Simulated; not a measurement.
# CH3BF2: the cost of one run

The runs use an electronic-structure code, Gaussian basis; PBE0-D4/def2-TZVP structures, single points in def2-TZVPP, no counterpoise correction.

Levels: SPW92, PBE-D4, BLYP-D4, r2SCAN-D4, B97M-V, PBE0-D4, B3LYP-D4, r2SCAN0-D4, BHLYP-D4, CAM-B3LYP-D4, wB97X-V, wB97M-V, B2PLYP, PBE-QIDH, RPA on PBE, Hartree-Fock, MP2, CCSD, CCSD(T).

Correlated methods freeze the cores. B3LYP uses VWN-RPA correlation. B2PLYP carries no dispersion term here.

94 further runs of the same task are left out: 94 set aside as unsound or not needed. Runs told in other sessions of the task aren't counted.

**1. Where the work starts**

The complex: 10 atoms, charge 0, spin multiplicity 1.

Atoms are counted from 1 here; the program's logs count them from 0.

Bond lengths: B1–C2 1.563 Å, B1–F3 1.347 Å, B1–F4 1.347 Å, C2–H7 1.095 Å, C2–H8 1.091 Å, C2–H9 1.091 Å, H5–O6 0.963 Å, O6–H10 0.963 Å. Angles: C2–B1–F3 120.5°, C2–B1–F4 120.5°, F3–B1–F4 114.4°, B1–C2–H7 109.1°, B1–C2–H8 112.0°, B1–C2–H9 112.0°, H7–C2–H8 107.4°, H7–C2–H9 107.4°, H8–C2–H9 108.8°, H5–O6–H10 106.1°.

Geometry (Å):

```xyz
10

B     0.25082   -0.63804   -0.06233
C     1.09412    0.64142   -0.37006
F    -0.26670   -1.37391   -1.06426
F     0.42479   -1.31122    1.09081
H    -2.19192   -0.21305   -0.09709
O    -1.55564    0.20581    0.49205
H     2.09947    0.34099   -0.68465
H     1.20397    1.27905    0.50852
H     0.66114    1.23072   -1.17984
H    -1.72014   -0.16188    1.36687
```

Its parts: CH3BF2 holds atoms 1, 2, 3, 4, 7, 8, 9; H2O holds atoms 5, 6, 10. Each part counts its atoms afresh in its own runs.

**2. Relaxing CH3BF2 alone**

Contents of relax-a/in.yaml:

```yaml
crystal:
  periodic: [false, false, false]
  atoms:
    - {symbol: B, position_ang: [0.250820, -0.638035, -0.062333]}
    - {symbol: C, position_ang: [1.094118, 0.641420, -0.370061]}
    - {symbol: F, position_ang: [-0.266704, -1.373911, -1.064264]}
    - {symbol: F, position_ang: [0.424790, -1.311215, 1.090814]}
    - {symbol: H, position_ang: [2.099471, 0.340987, -0.684654]}
    - {symbol: H, position_ang: [1.203966, 1.279048, 0.508517]}
    - {symbol: H, position_ang: [0.661137, 1.230721, -1.179841]}
basis:
  gaussian: {orbitals: def2-TZVP}
hamiltonian: {xc: pbe0, dispersion: d4}
relax: {f_tol: 0.005, max_steps: 200}
```

Started as:

```console
> dft run in.yaml --threads 4 --pin off --events-out ev --progress --plain --max-ram 9574MiB
```

**Question.** How long does this run take on 4 threads of Intel Xeon at 2.50GHz, shared host?

About 21 s.
